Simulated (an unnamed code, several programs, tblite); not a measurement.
Energy against volume for an ordered 8-atom cell of MgZn3S4 on the rocksalt lattice (Pm-3m), at fixed shape and fractional coordinates, computed by several methods (PBE and r2SCAN, where shown, with plane waves in the unnamed code); the cell shown is that of r2SCAN. It is cubic, Pm-3m (No. 221); a = 5.099 Å in the conventional setting, 16.57 Å³ an atom. Around Mg lie 6 S at 2.55 Å; around S lie 6 Zn at 2.55 Å; around Zn lie 6 S at 2.55 Å; around S lie 2 Mg at 2.55 Å and 4 Zn at 2.55 Å. All values are calculated for a non-magnetic cell, which may be hypothetical. Energies count from each curve's lowest point; fits are third-order Birch-Murnaghan.

```
Mg S Zn
1.0
     5.09891    0.00000    0.00000
     0.00000    5.09891    0.00000
     0.00000    0.00000    5.09891
Mg S Zn
1 4 3
Direct
  0.00000 0.00000 0.00000
  0.50000 0.50000 0.50000
  0.00000 0.00000 0.50000
  0.00000 0.50000 0.00000
  0.50000 0.00000 0.00000
  0.50000 0.50000 0.00000
  0.50000 0.00000 0.50000
  0.00000 0.50000 0.50000
```

Q: r2SCAN, on the shape of its own relaxed cell, gives
```
V (Å³/atom)  E (meV/atom)
     15.577         19.26
     16.074          4.56
     16.571          0.00
     17.068          4.08
     17.565         15.51
```
What equilibrium volume and bulk modulus follow?

A: V₀ = 16.57 Å³ an atom and B₀ = 93 GPa.

GFN2-xTB (tblite), on the shape of the cell shown, as a cluster of 64 atoms at the zone centre:

| V (Å³/atom) | E (meV/atom) |
| --- | --- |
| 14.582 | 72.03 |
| 15.577 | 18.21 |
| 16.571 | 0.00 |
| 17.565 | 8.07 |
| 18.559 | 30.20 |

The points scatter about a smooth fit, so no fit is quoted.

Q: PBE, on the shape of its own relaxed cell, gives
```tsv
V (Å³/atom)	E (meV/atom)
15.934	17.48
16.443	4.14
16.951	0.00
17.460	3.75
17.969	14.16
```
What equilibrium volume and bulk modulus follow?

A: V₀ = 16.95 Å³ an atom and B₀ = 82 GPa.

light PBE (260 eV, its own mesh), on the shape of the cell shown:

| V (Å³/atom) | E (meV/atom) |
| --- | --- |
| 15.245 | 90.77 |
| 15.908 | 32.44 |
| 16.571 | 37.49 |
| 17.234 | 31.46 |
| 17.896 | 0.00 |
| 18.559 | 76.07 |

The points scatter about a smooth fit, as a low cutoff and a light mesh can make them, so no fit is quoted.

GFN1-xTB (tblite), on the shape of the cell shown, as a cluster of 64 atoms at the zone centre:
```
V (Å³/atom)  E (meV/atom)
     14.582        232.36
     15.577        107.54
     16.571         35.84
     17.565          3.39
     18.559          0.00
```
The lowest point is an end point, so the minimum isn't bracketed.

Wall times, where recorded: PBE single point in the unnamed code (11 runs, 8 atoms), 0.57 to 2.1 s each on 2 threads; r2SCAN single point in the unnamed code (5 runs, 8 atoms), 4.7 to 4.9 s each on 2 threads. They ran on Arm Neoverse V2. The times give a sense of scale, and aren't a controlled comparison. The hosts were shared, and the unnamed code was a development build.
